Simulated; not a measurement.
# Zn24CO26 slab, Zn24O24 slab: relaxing the atoms and phonons, part 2 of 2

Aim: for Zn24CO26 slab, Zn24O24 slab, 3 runs in a chain (relaxing the atoms and phonons).

DFT PBE+D3(BJ), scalar-relativistic, plane waves, PAW.

## 3. Phonons

It takes the final geometry of step 2.

input.yaml

```yaml
crystal:
  lattice:
    - [9.75, 0.0, 0.0]
    - [0.0, 5.207, 0.0]
    - [0.0, 0.0, 36.0]
  atoms:
    - { symbol: Zn, position: [0.0, 0.0, 0.1666666667] }
    - { symbol: O, position: [0.0, 0.3817, 0.1666666667] }
    - { symbol: Zn, position: [0.3333333333, 0.0, 0.1666666667] }
    - { symbol: O, position: [0.3333333333, 0.3817, 0.1666666667] }
    - { symbol: Zn, position: [0.6666666667, 0.0, 0.1666666667] }
    - { symbol: O, position: [0.6666666667, 0.3817, 0.1666666667] }
    - { symbol: Zn, position: [0.1666666667, 0.5, 0.1927276163] }
    - { symbol: O, position: [0.1666666667, 0.8817, 0.1927276163] }
    - { symbol: Zn, position: [0.5, 0.5, 0.1927276163] }
    - { symbol: O, position: [0.5, 0.8817, 0.1927276163] }
    - { symbol: Zn, position: [0.8333333333, 0.5, 0.1927276163] }
    - { symbol: O, position: [0.8333333333, 0.8817, 0.1927276163] }
    - { symbol: Zn, position: [0.1666666667, 0.0, 0.2448495156] }
    - { symbol: O, position: [0.1666666667, 0.3817, 0.2448495156] }
    - { symbol: Zn, position: [0.5, 0.0, 0.2448495156] }
    - { symbol: O, position: [0.5, 0.3817, 0.2448495156] }
    - { symbol: Zn, position: [0.8333333333, 0.0, 0.2448495156] }
    - { symbol: O, position: [0.8333333333, 0.3817, 0.2448495156] }
    - { symbol: Zn, position: [0.0, 0.5, 0.2709104653] }
    - { symbol: O, position: [0.0, 0.8817, 0.2709104653] }
    - { symbol: Zn, position: [0.3333333333, 0.5, 0.2709104653] }
    - { symbol: O, position: [0.3333333333, 0.8817, 0.2709104653] }
    - { symbol: Zn, position: [0.6666666667, 0.5, 0.2709104653] }
    - { symbol: O, position: [0.6666666667, 0.8817, 0.2709104653] }
    - { symbol: Zn, position: [0.0, 0.0020234093, 0.3230027224] }
    - { symbol: O, position: [0.0, 0.3826320544, 0.3234068934] }
    - { symbol: Zn, position: [0.3362329963, 0.0018748311, 0.3233695422] }
    - { symbol: O, position: [0.3318327228, 0.384570882, 0.3239840114] }
    - { symbol: Zn, position: [0.6637670037, 0.0018748311, 0.3233695422] }
    - { symbol: O, position: [0.6681672772, 0.384570882, 0.3239840114] }
    - { symbol: Zn, position: [0.1631388246, 0.502746117, 0.35035453] }
    - { symbol: O, position: [0.1671193106, 0.8829308314, 0.3483574709] }
    - { symbol: Zn, position: [0.5, 0.5047266085, 0.3490819511] }
    - { symbol: O, position: [0.5, 0.8855870093, 0.3507078339] }
    - { symbol: Zn, position: [0.8368611754, 0.502746117, 0.35035453] }
    - { symbol: O, position: [0.8328806894, 0.8829308314, 0.3483574709] }
    - { symbol: Zn, position: [0.179741751, 0.0082297814, 0.3999544645] }
    - { symbol: O, position: [0.1618649654, 0.3848496772, 0.4034759361] }
    - { symbol: Zn, position: [0.5, 0.0015124577, 0.4061266388] }
    - { symbol: O, position: [0.5, 0.3838216693, 0.4030161113] }
    - { symbol: Zn, position: [0.820258249, 0.0082297814, 0.3999544645] }
    - { symbol: O, position: [0.8381350346, 0.3848496772, 0.4034759361] }
    - { symbol: Zn, position: [0.0, 0.4318252414, 0.4382054465] }
    - { symbol: O, position: [0.0, 0.8864389955, 0.421828365] }
    - { symbol: Zn, position: [0.3303396046, 0.5338683887, 0.4210312262] }
    - { symbol: O, position: [0.3313181238, 0.8884391699, 0.428688454] }
    - { symbol: Zn, position: [0.6696603954, 0.5338683887, 0.4210312262] }
    - { symbol: O, position: [0.6686818762, 0.8884391699, 0.428688454] }
    - { symbol: C, position: [0.0, 0.911528721, 0.4599676896] }
    - { symbol: O, position: [0.0, 1.1342758924, 0.4737573453] }
    - { symbol: O, position: [0.0, 0.7015423463, 0.4776758421] }
scf:
  occupations: { method: gaussian, width: 0.02 }
output: {}
hamiltonian:
  xc: pbe
  dispersion: d3bj
kpoints:
  mp_grid: { grid: [2, 4, 1] }
efield:
  axis: 3
  dipole_correction: true
phonons:
  method: fd
  supercell: [1, 1, 1]
  amplitude: 0.015
  rigid_motions: translations
  displaced_sites: [43, 48, 49, 50]
```

Started as:

```console
$ dft run input.yaml --threads 8 --pin off --max-ram 16384MiB --backend cpu --events-out ev --progress --plain --runs-dir out
```

Log, shortened:

```text
Warning: RAYON_NUM_THREADS=8 ignored (pool sized by the plan → 8); use --threads N
[...]
Pseudopotentials: kind: paw
Pseudopotential: Zn, paw, valence charge 12, recommended cutoff 420 eV (normal), Zn.paw
Pseudopotential: O, paw, valence charge 6, recommended cutoff 420 eV (normal), O.paw
Pseudopotential: C, paw, valence charge 4, recommended cutoff 420 eV (normal), C.paw
Functional definition: PBE
[...]
Crystal: 51 atoms, lattice volume = 1827.657 Å³
Basis set: ecut = 420 eV, 35761 PW (Γ), exchange–correlation on 144×72×486 points (8 copies of the dense FFT grid, shifted against one another)
Bands: 275, of which v1, the nominal top of the filled ones, is band 224 counted from 1 (223 counted from 0)
Symmetry: 2 space group operations
k-points: 6 of 8 (time reversal used)
[...]
  force constants formed among 4 of 51 sites (O 43, C 48, O 49, O 50); the other 47 at rest. The modes move the named sites alone.
  the frequencies, the zero-point energy and the sums are of the block with the acoustic sum rule laid on its rows. Row sums over every site: 2.6e-4 eV/Å² at the most
  transpose residual: 2.2e-2 eV/Å²
  largest component of a force at the reference: 5.2e-3 eV/Å on a named site, 1.4e0 eV/Å on a site at rest
  frequencies among the named sites at Γ of the cell (cm⁻¹): 98.63 134.43 181.36 224.20 291.88 397.47 651.49 719.31 804.51 962.94 1308.08 1578.94
  unstable modes among the named sites: 0
  frequencies as built, with no sum rule (cm⁻¹): 98.63 134.43 181.36 224.19 291.88 397.47 651.49 719.31 804.51 962.94 1308.08 1578.94
  zero-point energy: 0.455842 eV/cell   skipped modes (ω ≤ 0): 0
  not written: the harmonic force-constant file, the file of eigenvectors (these modes' are written with the force constants), the density of states and the dispersion, which are of every site
```

Wall time 14 min (8 threads of Arm Neoverse V2, shared host); peak memory 9.8 GiB.

## 4. Relaxing the atoms: Zn24O24 slab

input.yaml

```yaml
crystal:
  lattice:
    - [9.75, 0.0, 0.0]
    - [0.0, 5.207, 0.0]
    - [0.0, 0.0, 36.0]
  atoms:
    - { symbol: Zn, position: [0.0, 0.0, 0.1666666667] }
    - { symbol: O, position: [0.0, 0.3817, 0.1666666667] }
    - { symbol: Zn, position: [0.3333333333, 0.0, 0.1666666667] }
    - { symbol: O, position: [0.3333333333, 0.3817, 0.1666666667] }
    - { symbol: Zn, position: [0.6666666667, 0.0, 0.1666666667] }
    - { symbol: O, position: [0.6666666667, 0.3817, 0.1666666667] }
    - { symbol: Zn, position: [0.1666666667, 0.5, 0.1927276163] }
    - { symbol: O, position: [0.1666666667, 0.8817, 0.1927276163] }
    - { symbol: Zn, position: [0.5, 0.5, 0.1927276163] }
    - { symbol: O, position: [0.5, 0.8817, 0.1927276163] }
    - { symbol: Zn, position: [0.8333333333, 0.5, 0.1927276163] }
    - { symbol: O, position: [0.8333333333, 0.8817, 0.1927276163] }
    - { symbol: Zn, position: [0.1666666667, 0.0, 0.2448495156] }
    - { symbol: O, position: [0.1666666667, 0.3817, 0.2448495156] }
    - { symbol: Zn, position: [0.5, 0.0, 0.2448495156] }
    - { symbol: O, position: [0.5, 0.3817, 0.2448495156] }
    - { symbol: Zn, position: [0.8333333333, 0.0, 0.2448495156] }
    - { symbol: O, position: [0.8333333333, 0.3817, 0.2448495156] }
    - { symbol: Zn, position: [0.0, 0.5, 0.2709104653] }
    - { symbol: O, position: [0.0, 0.8817, 0.2709104653] }
    - { symbol: Zn, position: [0.3333333333, 0.5, 0.2709104653] }
    - { symbol: O, position: [0.3333333333, 0.8817, 0.2709104653] }
    - { symbol: Zn, position: [0.6666666667, 0.5, 0.2709104653] }
    - { symbol: O, position: [0.6666666667, 0.8817, 0.2709104653] }
    - { symbol: Zn, position: [0.0, 0.0, 0.3230323646] }
    - { symbol: O, position: [0.0, 0.3817, 0.3230323646] }
    - { symbol: Zn, position: [0.3333333333, 0.0, 0.3230323646] }
    - { symbol: O, position: [0.3333333333, 0.3817, 0.3230323646] }
    - { symbol: Zn, position: [0.6666666667, 0.0, 0.3230323646] }
    - { symbol: O, position: [0.6666666667, 0.3817, 0.3230323646] }
    - { symbol: Zn, position: [0.1666666667, 0.5, 0.3490933142] }
    - { symbol: O, position: [0.1666666667, 0.8817, 0.3490933142] }
    - { symbol: Zn, position: [0.5, 0.5, 0.3490933142] }
    - { symbol: O, position: [0.5, 0.8817, 0.3490933142] }
    - { symbol: Zn, position: [0.8333333333, 0.5, 0.3490933142] }
    - { symbol: O, position: [0.8333333333, 0.8817, 0.3490933142] }
    - { symbol: Zn, position: [0.1666666667, 0.0, 0.4012152135] }
    - { symbol: O, position: [0.1666666667, 0.3817, 0.4012152135] }
    - { symbol: Zn, position: [0.5, 0.0, 0.4012152135] }
    - { symbol: O, position: [0.5, 0.3817, 0.4012152135] }
    - { symbol: Zn, position: [0.8333333333, 0.0, 0.4012152135] }
    - { symbol: O, position: [0.8333333333, 0.3817, 0.4012152135] }
    - { symbol: Zn, position: [0.0, 0.5, 0.4272761632] }
    - { symbol: O, position: [0.0, 0.8817, 0.4272761632] }
    - { symbol: Zn, position: [0.3333333333, 0.5, 0.4272761632] }
    - { symbol: O, position: [0.3333333333, 0.8817, 0.4272761632] }
    - { symbol: Zn, position: [0.6666666667, 0.5, 0.4272761632] }
    - { symbol: O, position: [0.6666666667, 0.8817, 0.4272761632] }
scf:
  occupations: { method: gaussian, width: 0.02 }
output:
  forces: true
hamiltonian:
  xc: pbe
  dispersion: d3bj
kpoints:
  mp_grid: { grid: [2, 4, 1] }
efield:
  axis: 3
  dipole_correction: true
relax:
  f_tol: 0.01
  max_steps: 80
  constraints:
    - { sites: [0, 1, 2, 3, 4, 5, 6, 7, 8, 9, 10, 11, 12, 13, 14, 15, 16, 17, 18, 19, 20, 21, 22, 23] }
```

Started as:

```console
$ dft run input.yaml --threads 8 --pin off --max-ram 16384MiB --backend cpu --events-out ev --progress --plain --runs-dir out
```

Log, shortened:

```text
Warning: RAYON_NUM_THREADS=8 ignored (pool sized by the plan → 8); use --threads N
[...]
[... 4 set-up lines as earlier in the session ...]
[...]
Crystal: 48 atoms, lattice volume = 1827.657 Å³
Basis set: ecut = 420 eV, 35761 PW (Γ), exchange–correlation on 144×72×486 points (8 copies of the dense FFT grid, shifted against one another)
Bands: 264, of which v1, the nominal top of the filled ones, is band 216 counted from 1 (215 counted from 0)
Symmetry: 6 space group operations
k-points: 6 of 8 (time reversal used)
[...]
    - { symbol: Zn, position: [0.16666666666666666, 0.00035047940913001877, 0.40516122117261993] }
    - { symbol: O, position: [0.16666666666666666, 0.3810344422707421, 0.40190855939156744] }
    - { symbol: Zn, position: [0.5, 0.00035047940913001877, 0.40516122117261993] }
    - { symbol: O, position: [0.5, 0.3810344422707421, 0.40190855939156744] }
    - { symbol: Zn, position: [0.8333333333333333, 0.00035047940913001877, 0.40516122117261993] }
    - { symbol: O, position: [0.8333333333333333, 0.3810344422707421, 0.40190855939156744] }
    - { symbol: Zn, position: [5.267500702597568e-35, 0.5384144170704717, 0.4195917160691072] }
    - { symbol: O, position: [-2.107000281039027e-34, 0.8891985602373039, 0.42910948764763723] }
    - { symbol: Zn, position: [0.3333333333333333, 0.5384144170704717, 0.4195917160691072] }
    - { symbol: O, position: [0.3333333333333333, 0.8891985602373039, 0.42910948764763723] }
    - { symbol: Zn, position: [0.6666666666666666, 0.5384144170704717, 0.4195917160691072] }
    - { symbol: O, position: [0.6666666666666666, 0.8891985602373039, 0.42910948764763723] }
```

It took 3 min on 8 threads of Arm Neoverse V2, shared host; peak memory 11 GiB.

Relaxation path:

```
step  E - E(step 1) (eV/cell)  largest force component (eV/Å)
   1                   0.0000                          1.3515
   2                  -0.5825                          0.8591
   3                  -0.9052                          0.4970
   4                  -0.9506                          0.0951
   5                  -0.9539                          0.0098
   6                  -0.9539                          0.0099
```

Step 1 is the start.

## 5. The runs side by side

The summary covers parts 1 to 2.

```
step         system  energy (eV)  gap on the mesh (eV)     time
   2  Zn24CO26 slab   -94672.212                  0.69  6.5 min
   4   Zn24O24 slab   -93286.342                  0.65    3 min
```

Totals of different systems or levels have different zeros; only balanced differences at one level mean anything.

| quantity | value |
| --- | --- |
| highest modes with the other atoms held (step 3) | 224, 292, 397, 651, 719, 805, 963, 1308, 1579 cm⁻¹ |

The modes of step 3 move 4 of the 51 atoms alone, the rest held, so they are local, harmonic estimates and the soft ones are least sound.

The gaps are Kohn-Sham values of a semilocal functional, not quasiparticle or optical gaps. Such gaps usually fall short of the measured ones.
